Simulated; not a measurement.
# CsTaB: what a guessed cell relaxes into

The task: take a trial cell of CsTaB to zero force and stress.

Method: DFT PBE, scalar-relativistic, plane waves, PAW.

## 1. The system as given

It takes space group Immm (No. 71, orthorhombic). Conventional cell: a = 4.102 Å, b = 5.344 Å, c = 5.733 Å, α = 90.00°, β = 90.00°, γ = 90.00°. Around Cs (site symmetry mmm) lie 2 B at 2.67 Å and 2 Ta at 2.87 Å. Ta (site symmetry mmm) is surrounded by 2 B at 2.05 Å. B (site symmetry mmm) has 2 Ta at 2.05 Å and 2 Cs at 2.67 Å as nearest neighbours.

Structure file:

```cif
data_structure
_symmetry_space_group_name_H-M 'Immm'
_symmetry_Int_Tables_number 71
_cell_length_a 4.1016
_cell_length_b 5.3436
_cell_length_c 5.7332
_cell_angle_alpha 90.000
_cell_angle_beta 90.000
_cell_angle_gamma 90.000
_cell_volume 125.66
loop_
_atom_site_label
_atom_site_type_symbol
_atom_site_symmetry_multiplicity
_atom_site_Wyckoff_symbol
_atom_site_fract_x
_atom_site_fract_y
_atom_site_fract_z
_atom_site_occupancy
Cs1 Cs 2 b 0.50000 0.00000 0.00000 1
Ta1 Ta 2 d 0.50000 0.00000 0.50000 1
B1 B 2 c 0.00000 0.00000 0.50000 1
```

The cell is invented: random cell by space group and Wyckoff sites (Immm, No. 71). Its size is a rough estimate.

## 2. A first look at the guess

input.yaml reads:

```yaml
crystal:
  lattice:
    - [-2.05078582, 2.67181495, 2.86659108]
    - [2.05078582, -2.67181495, 2.86659108]
    - [2.05078582, 2.67181495, -2.86659108]
  atoms:
    - { symbol: Cs, position: [0.0, 0.5, 0.5] }
    - { symbol: Ta, position: [0.5, 0.0, 0.5] }
    - { symbol: B, position: [0.5, 0.5, 0.0] }
basis:
  ecutwfc: 420
kpoints:
  mp_grid: { grid: [6, 6, 6] }
hamiltonian:
  xc: pbe
scf:
  occupations: { method: gaussian, width: 0.1 }
  lower_state_search: "off"
output:
  forces: true
  stress: true
  eigenvalues: true
```

On the command line:

```sh
> dft run input.yaml --threads 1 --pin off --max-ram 2560MiB --backend cpu --events-out ev --progress --plain --runs-dir out
```

Standard output:

```text
[... 36 lines left out ...]
SCF 1 converged in 8 iterations: F = -15750.997391 eV  dr2 = 3.33e-9
SCF converged after 8 iterations
Free energy (F): -15750.997391 eV
Harris-Foulkes:  -15750.997391 eV  (|F-HF|=1.45e-9)
Internal energy: -15750.979021 eV  (E = F + TS)
E sigma→0 (E₀):  -15750.988206 eV
Entropy (-TS):   -0.018370 eV (-6.123 meV/atom)
Fermi energy:    11.743552 eV
--- Per-component energies (eV) ---
  E_band       = -171.160240
  E_kinetic    = 561.756716
  E_local      = -1076.527960  (includes V_loc(G=0)·N_el)
  E_nonlocal   = 62.923174
  E_hartree    = 393.583911
  E_xc         = -425.296602
  E_vxc        = -369.591684  (∫ρ·V_xc dr)
  E_paw        = -13542.875024  (= ΣΔE_a)
  E_vpaw       = -136.888042  (= ΣTr[D̂ρ^β])
  E_aug_tail   = 0.000151  (compensation charges beyond the density's cutoff)
  E_ewald      = -1724.543386
  E_smearing   = -0.018370  (= −TS)
  E_closure    = -0.000000  (closes the sum)
  Σ components = -15750.997391   (vs F -15750.997391, Δ=0.00e0)
--- Forces (eV/Å), atoms counted from 1 ---
  atom   1  Cs     0.00000000     0.00000000    -0.00000000
  atom   2  Ta     0.00000000     0.00000000     0.00000000
  atom   3  B      0.00000000     0.00000000     0.00000000
  max |Σ_I F_I| component: 9.37e-31 eV/Å
--- Stress (GPa, compression-positive) ---
       19.690707       0.000000       0.000000
        0.000000      23.509508       0.000000
        0.000000       0.000000      13.205657
  P = ⅓ Tr σ = 18.8020 GPa (188.020 kbar)
--- Band table (eV; the first three rows and the last of 46) ---
  k-point 0: bands = ["-56.1244", "-22.9805", "-22.8123", "-22.5319", "-10.3776", "2.5966", "2.8000", "3.4798", "4.2125", "9.8616", "10.3937", "11.0138", "11.0768", "11.1171", "12.3424", "13.7311", "14.6033"]
  k-point 1: bands = ["-56.1245", "-22.9813", "-22.8129", "-22.5330", "-10.3288", "2.0966", "2.7236", "3.1407", "5.2185", "9.5404", "10.5298", "10.6348", "10.8889", "11.6993", "12.3245", "14.0474", "14.3743"]
  k-point 2: bands = ["-56.1245", "-22.9827", "-22.8140", "-22.5350", "-10.2402", "1.7064", "2.5901", "2.8089", "6.7118", "8.5720", "9.6323", "10.0264", "10.8530", "11.6100", "12.1829", "15.3539", "16.2167"]
  k-point 45: bands = ["-56.1242", "-22.9918", "-22.8217", "-22.5370", "-10.2010", "1.8861", "1.9328", "3.1258", "4.2746", "10.5164", "11.9388", "12.1237", "12.2016", "12.3062", "12.7681", "13.7103", "14.6152"]
```

It took 3.4 s on 1 thread of Arm Neoverse V1, shared host; peak memory 0.35 GiB.

The probe gives pressure 18.8 GPa, largest force 0.00 eV/Å, gap on this mesh none (metal). A guess like this is first relaxed loosely on the coarse mesh.

## 3. A loose first relaxation

input.yaml, as its differences from that of step 2:

```diff
@@ -22 +22,6 @@
   eigenvalues: true
+relax:
+  adjacent_minimum: "off"
+  f_tol: 0.04
+  max_steps: 70
+  cell: { stress_tol: 0.4 }
```

On the command line:

```sh
> dft run input.yaml --threads 1 --pin off --max-ram 2560MiB --backend cpu --events-out ev --progress --plain --runs-dir out
```

Standard output:

```text
Warning: RAYON_NUM_THREADS=1 ignored (pool sized by the plan → 1); use --threads N
Engine: dft, aarch64-unknown-linux-gnu
Pseudopotentials: kind: paw
Pseudopotential: Cs, paw, valence charge 9, recommended cutoff 420 eV (normal), Cs.paw
Pseudopotential: Ta, paw, valence charge 13, recommended cutoff 420 eV (normal), Ta.paw
Pseudopotential: B, paw, valence charge 3, recommended cutoff 420 eV (normal), B.paw
Functional definition: PBE
  parameter kappa = 0.804
  parameter beta = 0.06672455060314922
  exchange = pbe_x(kappa = kappa, mu = beta*pi^2/3)
  correlation = pbe_c(beta = beta)
Crystal: 3 atoms, lattice volume = 62.828 Å³
Basis set: ecut = 420 eV, 1235 PW (Γ), exchange–correlation on 60×60×60 points (8 copies of the dense FFT grid, shifted against one another)
Bands: 17, of which v1, the nominal top of the filled ones, is band 13 counted from 1 (12 counted from 0)
Symmetry: 8 space group operations
Space group: Immm (ITA 71), of the structure as read, at distance tolerance 4.0e-5 Å
k-points: 46 of 216
Non-local potential: Cs, projectors of the file, l = 0: 3, l = 1: 2, l = 2: 2, l = 3: 2
Non-local potential: Ta, projectors of the file, l = 0: 3, l = 1: 2, l = 2: 2, l = 3: 1
Non-local potential: B, projectors of the file, l = 0: 2, l = 1: 2, l = 2: 1
PAW form: soft (Blöchl's): semilocal exchange-correlation on the pseudo side does not see the compensation charge
PAW one-centre angular grid: Cs, 194 points (default); XC on 64 Gauss nodes
PAW one-centre angular grid: Ta, 590 points (default); XC on 64 Gauss nodes
PAW one-centre angular grid: B, 110 points (default); XC on 64 Gauss nodes
Initial density: superposition of atomic densities (neutral atoms: chi_scale 0, normalization atom), corrected by the library's trained network
Initial wavefunctions: pseudopotential atomic-orbital guess
Functional: x = pbe(κ = 0.804, μ = 0.2195149727645171), c = pbe(β = 0.06672455060314922)
SCF iter   1: F=—  HF=-15751.017546 eV  |F-HF|=—  |Δ(HF+E_count)|=         —  Δρ=1.21e-2  dr2=1.04e-1  ethr=1.77e-3  ⟨swp⟩=5.2  Hψ=4316  notcnv=0
preconditioner: auto → Kerker (q_TF=auto, 2.340 Å⁻¹)  [metal: Δε(μ)=0.023 eV  Ē_g=6.948 eV  σ=0.100 eV  W_gap=0.13  n_scr=14 (ndim 8)  ℏωp=18.1 eV  f_vac=0.000  D(μ)=3.26/eV (n_scr^D=32)]
SCF iter   2: F=—  HF=-15751.001267 eV  |F-HF|=—  |Δ(HF+E_count)|=   1.63e-2  Δρ=6.76e-3  dr2=2.98e-2  ethr=4.18e-4  ⟨swp⟩=1.0  Hψ=1152  notcnv=0  defer=1
SCF iter   3: F=—  HF=-15750.997258 eV  |F-HF|=—  |Δ(HF+E_count)|=   4.01e-3  Δρ=1.37e-3  dr2=1.34e-3  ethr=1.19e-4  ⟨swp⟩=2.0  Hψ=968  notcnv=0  defer=1
SCF iter   4: F=—  HF=-15750.997348 eV  |F-HF|=—  |Δ(HF+E_count)|=   9.03e-5  Δρ=5.34e-4  dr2=2.32e-4  ethr=5.38e-6  ⟨swp⟩=2.0  Hψ=973  notcnv=0  defer=1
SCF iter   5: F=—  HF=-15750.997379 eV  |F-HF|=—  |Δ(HF+E_count)|=   3.09e-5  Δρ=1.59e-4  dr2=2.25e-5  ethr=9.27e-7  ⟨swp⟩=2.2  Hψ=1016  notcnv=0  defer=1
SCF iter   6: F=—  HF=-15750.997390 eV  |F-HF|=—  |Δ(HF+E_count)|=   1.14e-5  Δρ=4.28e-5  dr2=1.61e-6  ethr=9.00e-8  ⟨swp⟩=2.1  Hψ=1095  notcnv=0  defer=2
SCF iter   7: F=—  HF=-15750.997391 eV  |F-HF|=—  |Δ(HF+E_count)|=   8.10e-7  Δρ=1.23e-5  dr2=1.09e-7  ethr=6.42e-9  ⟨swp⟩=2.2  Hψ=1111  notcnv=0  defer=2
SCF iter   8: F=-15750.997391 eV  HF=-15750.997391 eV  |F-HF|=1.45e-9  |Δ(HF+E_count)|=   7.43e-8  Δρ=2.34e-6  dr2=3.33e-9  ethr=4.00e-10  ⟨swp⟩=5.2  Hψ=2908  notcnv=0
SCF 1 converged in 8 iterations: F = -15750.997391 eV  dr2 = 3.33e-9
relax step   1: F+E_penalty+E_count = -15750.99739114 eV  Δ(F+E_penalty+E_count) = +0.000e0 eV  max|allowed force component| = 6.081e-31 eV/Å  Δτ_max = 0.0000 Å  P = +18.802 GPa  Ω = 62.828 Å³  (8 SCF iters, dr2 threshold 1.00e-7 eV, accepted)
Crystal: 3 atoms, lattice volume = 69.334 Å³
Basis set: ecut = 420 eV, 1351 PW (Γ), exchange–correlation on 60×60×60 points (8 copies of the dense FFT grid, shifted against one another)
Initial density: handed on by an earlier stage of this run
Initial wavefunctions: those handed on with the density
iter 1 solved again at ethr=8.30e-4 eV; its pass at ethr=3.10e-3 eV (dr2=2.08e-1 eV) is discarded
SCF iter   1: F=—  HF=-15751.696397 eV  |F-HF|=—  |Δ(HF+E_count)|=         —  Δρ=1.09e-2  dr2=2.09e-1  ethr=8.30e-4  ⟨swp⟩=1.0  Hψ=4964  notcnv=0
preconditioner: auto → Kerker (q_TF=auto, 2.302 Å⁻¹)  [metal: Δε(μ)=0.014 eV  Ē_g=6.665 eV  σ=0.100 eV  W_gap=0.08  n_scr=16 (ndim 8)  ℏωp=17.3 eV  f_vac=0.000  D(μ)=2.45/eV (n_scr^D=16)]
SCF iter   2: F=—  HF=-15751.652201 eV  |F-HF|=—  |Δ(HF+E_count)|=   4.42e-2  Δρ=4.60e-3  dr2=4.28e-2  ethr=8.30e-4  ⟨swp⟩=1.9  Hψ=1025  notcnv=0
SCF iter   3: F=—  HF=-15751.640591 eV  |F-HF|=—  |Δ(HF+E_count)|=   1.16e-2  Δρ=1.99e-3  dr2=6.56e-3  ethr=1.71e-4  ⟨swp⟩=1.9  Hψ=971  notcnv=0
SCF iter   4: F=—  HF=-15751.638806 eV  |F-HF|=—  |Δ(HF+E_count)|=   1.78e-3  Δρ=4.86e-4  dr2=2.84e-4  ethr=2.62e-5  ⟨swp⟩=2.3  Hψ=1099  notcnv=0
SCF iter   5: F=—  HF=-15751.638795 eV  |F-HF|=—  |Δ(HF+E_count)|=   1.04e-5  Δρ=2.47e-4  dr2=6.90e-5  ethr=1.14e-6  ⟨swp⟩=2.1  Hψ=1059  notcnv=0
SCF iter   6: F=—  HF=-15751.638787 eV  |F-HF|=—  |Δ(HF+E_count)|=   8.26e-6  Δρ=5.26e-5  dr2=2.99e-6  ethr=2.76e-7  ⟨swp⟩=1.8  Hψ=935  notcnv=0
SCF iter   7: F=-15751.638787 eV  HF=-15751.638787 eV  |F-HF|=4.18e-8  |Δ(HF+E_count)|=   4.39e-8  Δρ=1.01e-5  dr2=1.16e-7  ethr=1.20e-9  ⟨swp⟩=4.4  Hψ=3708  notcnv=0
SCF 2 converged in 7 iterations: F = -15751.638787 eV  dr2 = 1.16e-7
relax step   2: F+E_penalty+E_count = -15751.63878706 eV  Δ(F+E_penalty+E_count) = -6.414e-1 eV  max|allowed force component| = 4.766e-31 eV/Å  Δτ_max = 0.0000 Å  P = +10.940 GPa  Ω = 69.334 Å³  energy of the carried Pulay correction = -1.850e-3 eV  (7 SCF iters, dr2 threshold 3.00e-7 eV, accepted)
Crystal: 3 atoms, lattice volume = 75.225 Å³
Basis set: ecut = 420 eV, 1445 PW (Γ), exchange–correlation on 60×60×60 points (8 copies of the dense FFT grid, shifted against one another)
iter 1 solved again at ethr=4.83e-4 eV; its pass at ethr=3.10e-3 eV (dr2=1.21e-1 eV) is discarded
SCF iter   1: F=—  HF=-15752.049188 eV  |F-HF|=—  |Δ(HF+E_count)|=         —  Δρ=8.03e-3  dr2=1.21e-1  ethr=4.83e-4  ⟨swp⟩=1.0  Hψ=4904  notcnv=0
preconditioner: auto → Kerker (q_TF=auto, 2.271 Å⁻¹)  [metal: Δε(μ)=0.019 eV  Ē_g=6.434 eV  σ=0.100 eV  W_gap=0.11  n_scr=16 (ndim 8)  ℏωp=16.6 eV  f_vac=0.000  D(μ)=3.78/eV (n_scr^D=38)]
SCF iter   2: F=—  HF=-15752.027851 eV  |F-HF|=—  |Δ(HF+E_count)|=   2.13e-2  Δρ=3.86e-3  dr2=3.30e-2  ethr=4.83e-4  ⟨swp⟩=1.1  Hψ=785  notcnv=0
SCF iter   3: F=—  HF=-15752.019136 eV  |F-HF|=—  |Δ(HF+E_count)|=   8.71e-3  Δρ=1.04e-3  dr2=1.87e-3  ethr=1.32e-4  ⟨swp⟩=2.0  Hψ=963  notcnv=0
SCF iter   4: F=—  HF=-15752.018609 eV  |F-HF|=—  |Δ(HF+E_count)|=   5.27e-4  Δρ=2.95e-4  dr2=1.14e-4  ethr=7.48e-6  ⟨swp⟩=2.2  Hψ=1189  notcnv=0
SCF iter   5: F=—  HF=-15752.018611 eV  |F-HF|=—  |Δ(HF+E_count)|=   2.12e-6  Δρ=1.11e-4  dr2=1.44e-5  ethr=4.55e-7  ⟨swp⟩=2.1  Hψ=980  notcnv=0
SCF iter   6: F=—  HF=-15752.018612 eV  |F-HF|=—  |Δ(HF+E_count)|=   7.47e-7  Δρ=2.25e-5  dr2=6.47e-7  ethr=5.77e-8  ⟨swp⟩=2.0  Hψ=1024  notcnv=0
SCF iter   7: F=-15752.018613 eV  HF=-15752.018613 eV  |F-HF|=3.14e-8  |Δ(HF+E_count)|=   3.76e-7  Δρ=6.26e-6  dr2=5.12e-8  ethr=1.20e-9  ⟨swp⟩=5.4  Hψ=3573  notcnv=0
SCF 3 converged in 7 iterations: F = -15752.018613 eV  dr2 = 5.12e-8
relax step   3: F+E_penalty+E_count = -15752.01861261 eV  Δ(F+E_penalty+E_count) = -3.798e-1 eV  max|allowed force component| = 4.470e-30 eV/Å  Δτ_max = 0.0000 Å  P = +6.476 GPa  Ω = 75.225 Å³  energy of the carried Pulay correction = -3.364e-3 eV  (7 SCF iters, dr2 threshold 3.00e-7 eV, accepted)
[... from here on, the SCF cycles and remarks between the steps are left out ...]
relax step   4: F+E_penalty+E_count = -15752.27804153 eV  Δ(F+E_penalty+E_count) = -2.594e-1 eV  max|allowed force component| = 4.733e-30 eV/Å  Δτ_max = 0.0000 Å  P = +3.678 GPa  Ω = 81.000 Å³  energy of the carried Pulay correction = -4.717e-3 eV  (7 SCF iters, dr2 threshold 3.00e-7 eV, accepted)
relax step   5: F+E_penalty+E_count = -15752.47670706 eV  Δ(F+E_penalty+E_count) = -1.987e-1 eV  max|allowed force component| = 3.261e-29 eV/Å  Δτ_max = 0.0000 Å  P = +2.874 GPa  Ω = 85.906 Å³  energy of the carried Pulay correction = -5.776e-3 eV  (7 SCF iters, dr2 threshold 3.00e-7 eV, accepted)
relax step   6: F+E_penalty+E_count = -15752.64955796 eV  Δ(F+E_penalty+E_count) = -1.729e-1 eV  max|allowed force component| = 1.216e-30 eV/Å  Δτ_max = 0.0000 Å  P = +2.224 GPa  Ω = 91.307 Å³  energy of the carried Pulay correction = -6.853e-3 eV  (6 SCF iters, dr2 threshold 3.00e-7 eV, accepted)
relax step   7: F+E_penalty+E_count = -15752.74860310 eV  Δ(F+E_penalty+E_count) = -9.905e-2 eV  max|allowed force component| = 1.473e-29 eV/Å  Δτ_max = 0.0000 Å  P = +1.254 GPa  Ω = 98.136 Å³  energy of the carried Pulay correction = -8.129e-3 eV  (7 SCF iters, dr2 threshold 3.00e-7 eV, accepted)
relax step   8: F+E_penalty+E_count = -15752.77341031 eV  Δ(F+E_penalty+E_count) = -2.481e-2 eV  max|allowed force component| = 4.185e-29 eV/Å  Δτ_max = 0.0000 Å  P = +0.082 GPa  Ω = 104.241 Å³  energy of the carried Pulay correction = -9.206e-3 eV  (6 SCF iters, dr2 threshold 3.00e-7 eV, accepted)
relax step   9: F+E_penalty+E_count = -15752.87912835 eV  Δ(F+E_penalty+E_count) = -1.057e-1 eV  max|allowed force component| = 3.688e-29 eV/Å  Δτ_max = 0.0000 Å  P = +0.970 GPa  Ω = 104.241 Å³  stress off target by 1.55e0 GPa  SCF on the basis re-selected at this cell (its energy is not comparable with the rows above)  (7 SCF iters)
relax step  10: F+E_penalty+E_count = -15752.91064489 eV  Δ(F+E_penalty+E_count) = -3.152e-2 eV  max|allowed force component| = 1.022e-29 eV/Å  Δτ_max = 0.0000 Å  P = +0.467 GPa  Ω = 110.027 Å³  energy of the carried Pulay correction = -1.209e-3 eV  (6 SCF iters, dr2 threshold 3.00e-7 eV, accepted)
relax step  11: F+E_penalty+E_count = -15752.91771818 eV  Δ(F+E_penalty+E_count) = -7.073e-3 eV  max|allowed force component| = 1.315e-31 eV/Å  Δτ_max = 0.0000 Å  P = -0.066 GPa  Ω = 115.931 Å³  energy of the carried Pulay correction = -2.886e-3 eV  (7 SCF iters, dr2 threshold 3.00e-7 eV, accepted)
iter 1 solved again at ethr=1.06e-7 eV; its pass at ethr=3.10e-3 eV (dr2=2.65e-5 eV) is discarded
SCF iter   1: F=—  HF=-15752.919504 eV  |F-HF|=—  |Δ(HF+E_count)|=         —  Δρ=2.50e-4  dr2=5.01e-6  ethr=1.06e-7  ⟨swp⟩=3.3  Hψ=6599  notcnv=0
preconditioner: auto → Kerker (q_TF=auto, 2.113 Å⁻¹)  [metal: Δε(μ)=0.027 eV  Ē_g=6.026 eV  σ=0.100 eV  W_gap=0.15  n_scr=16 (ndim 8)  ℏωp=13.4 eV  f_vac=0.000  D(μ)=2.87/eV (n_scr^D=16)]
SCF iter   2: F=—  HF=-15752.920639 eV  |F-HF|=—  |Δ(HF+E_count)|=   1.13e-3  Δρ=1.28e-4  dr2=1.07e-6  ethr=2.00e-8  ⟨swp⟩=2.0  Hψ=1070  notcnv=0
SCF iter   3: F=—  HF=-15752.921018 eV  |F-HF|=—  |Δ(HF+E_count)|=   3.80e-4  Δρ=1.37e-5  dr2=5.86e-8  ethr=4.27e-9  ⟨swp⟩=2.2  Hψ=1219  notcnv=0
SCF iter   4: F=—  HF=-15752.921022 eV  |F-HF|=—  |Δ(HF+E_count)|=   3.40e-6  Δρ=2.83e-6  dr2=1.66e-8  ethr=2.34e-10  ⟨swp⟩=2.6  Hψ=1328  notcnv=0
SCF iter   5: F=—  HF=-15752.921022 eV  |F-HF|=—  |Δ(HF+E_count)|=  6.31e-10  Δρ=9.46e-7  dr2=4.44e-9  ethr=6.63e-11  ⟨swp⟩=2.0  Hψ=980  notcnv=0
SCF iter   6: F=-15752.921022 eV  HF=-15752.921022 eV  |F-HF|=2.91e-11  |Δ(HF+E_count)|=  2.71e-10  Δρ=4.42e-7  dr2=6.04e-10  ethr=7.68e-12  ⟨swp⟩=5.1  Hψ=2788  notcnv=0
SCF 12 converged in 6 iterations: F = -15752.921022 eV  dr2 = 6.04e-10
relax step  12: F+E_penalty+E_count = -15752.92102167 eV  Δ(F+E_penalty+E_count) = -3.303e-3 eV  max|allowed force component| = 9.861e-32 eV/Å  Δτ_max = 0.0000 Å  P = -0.064 GPa  Ω = 115.931 Å³  stress off target by 8.79e-2 GPa  SCF on the basis re-selected at this cell (its energy is not comparable with the rows above)  (6 SCF iters)
basis re-selected at this cell: Δ(F+E_penalty+E_count) = -3.303e-3 eV, ΔP = +0.002 GPa vs the last step (what re-selecting the basis moved, of the pressure what is left beyond the Pulay correction that the steps carried, after the strain that the cell walked since its last selection, with what the two solves' SCF thresholds leave and, on support functions, any second-order correction that the steps lacked; it is no measure of the basis error at this ecutwfc). This SCF's stress stands 8.79e-2 GPa from its target on what of the cell is left free (relax.cell.stress_tol is 4.00e-1 GPa) and its largest allowed force component is 9.86e-32 eV/Å (relax.f_tol is 4.00e-2 eV/Å): within both
SCF converged after 6 iterations
Free energy (F): -15752.921022 eV
Harris-Foulkes:  -15752.921022 eV  (|F-HF|=2.91e-11)
Internal energy: -15752.906697 eV  (E = F + TS)
E sigma→0 (E₀):  -15752.913859 eV
Entropy (-TS):   -0.014325 eV (-4.775 meV/atom)
Fermi energy:    4.895280 eV
--- Per-component energies (eV) ---
  E_band       = -341.990066
  E_kinetic    = 544.279397
  E_local      = -1630.195450  (includes V_loc(G=0)·N_el)
  E_nonlocal   = 60.058614
  E_hartree    = 589.116615
  E_xc         = -418.079130
  E_vxc        = -359.496419  (∫ρ·V_xc dr)
  E_paw        = -13541.162393  (= ΣΔE_a)
  E_vpaw       = -134.869772  (= ΣTr[D̂ρ^β])
  E_aug_tail   = 0.000150  (compensation charges beyond the density's cutoff)
  E_ewald      = -1356.924499
  E_smearing   = -0.014325  (= −TS)
  E_closure    = -0.000000  (closes the sum)
  Σ components = -15752.921022   (vs F -15752.921022, Δ=0.00e0)
--- Forces (eV/Å), atoms counted from 1 ---
  atom   1  Cs     0.00000000     0.00000000    -0.00000000
  atom   2  Ta     0.00000000     0.00000000    -0.00000000
  atom   3  B      0.00000000     0.00000000     0.00000000
  max |Σ_I F_I| component: 2.96e-31 eV/Å
--- Stress (GPa, compression-positive) ---
       -0.087898       0.000000       0.000000
        0.000000      -0.068803       0.000000
        0.000000       0.000000      -0.034941
  P = ⅓ Tr σ = -0.0639 GPa (-0.639 kbar)
--- Band table (eV; the first three rows and the last of 46) ---
  k-point 0: bands = ["-63.5730", "-30.3451", "-30.3052", "-29.5981", "-17.1345", "-3.9947", "-3.9002", "-3.6725", "-2.0211", "3.4085", "4.4953", "4.8853", "5.4481", "5.5197", "5.5356", "5.5514", "7.1088"]
  k-point 1: bands = ["-63.5731", "-30.3446", "-30.3047", "-29.5980", "-17.1172", "-3.9798", "-3.9185", "-3.8803", "-1.6255", "3.5403", "4.0861", "4.2614", "4.7080", "5.0008", "5.6949", "6.7094", "7.0988"]
  k-point 2: bands = ["-63.5732", "-30.3437", "-30.3038", "-29.5978", "-17.0824", "-4.2942", "-3.9488", "-3.8683", "-0.5581", "3.1669", "3.2155", "3.2882", "3.9631", "5.0394", "5.0504", "7.3601", "8.2506"]
  k-point 45: bands = ["-63.5730", "-30.3452", "-30.3053", "-29.5981", "-17.1289", "-4.0968", "-3.9923", "-3.6866", "-1.9230", "4.2256", "4.7460", "4.7645", "4.9490", "5.4260", "5.6345", "5.6661", "7.0154"]
--- Relaxed structure (10 steps of the walk, 10 accepted, 2 SCFs on fresh bases) ---
  F+E_penalty+E_count = -15752.92102167 eV   max|allowed force component| = 9.861e-32 eV/Å   (the final SCF, on the basis selected at the relaxed cell)
  cell:  # Å, volume = 115.9307 Å³
    - [-2.0716092527719447, 3.642028085729968, 3.841381231189932]
    - [2.0716092527719447, -3.642028085729968, 3.841381231189932]
    - [2.0716092527719447, 3.642028085729968, -3.841381231189932]
  atoms:
    - { symbol: Cs, position: [1.1252237967113038e-35, 0.5, 0.5] }
    - { symbol: Ta, position: [0.5, 1.1252237967113038e-35, 0.5] }
    - { symbol: B, position: [0.5, 0.5, 0.0] }
```

It took 53 s on 1 thread of Arm Neoverse V1, shared host; peak memory 0.44 GiB.

The steps of the relaxation:

```
step  energy from step 1 (eV/cell)  largest force component (eV/Å)  pressure (GPa)  volume (Å³)
   1                        0.0000                          0.0000           18.80        62.83
   2                       -0.6414                          0.0000           10.94        69.33
   3                       -1.0212                          0.0000            6.48        75.23
   4                       -1.2807                          0.0000            3.68        81.00
   5                       -1.4793                          0.0000            2.87        85.91
   6                       -1.6522                          0.0000            2.22        91.31
   7                       -1.7512                          0.0000            1.25        98.14
   8                       -1.7760                          0.0000            0.08       104.24
   9                       -1.8817                          0.0000            0.97       104.24
  10                       -1.9133                          0.0000            0.47       110.03
  11                       -1.9203                          0.0000           -0.07       115.93
  12                       -1.9236                          0.0000           -0.06       115.93
```

Step 1 is the start. Steps 9, 12 each repeat the geometry before them on a plane-wave basis chosen anew, so the energy can jump there without any move.

Lengths and angles in the start's conventional setting:

|  | before | after | change |
| --- | --- | --- | --- |
| a (Å) | 4.102 | 4.143 | +1.0 % |
| b (Å) | 5.344 | 7.284 | +36.3 % |
| c (Å) | 5.733 | 7.683 | +34.0 % |
| volume (Å³/atom) | 20.94 | 38.64 | +84.5 % |
| shortest distance (Å) | 2.051 | 2.072 | +1.0 % |
| space group (0.01 Å) | Immm | Immm | same |

Forces and stress were held to the start's 8 operations: a distortion of lower symmetry was not tested.

(Continued in part 2 of 2.)
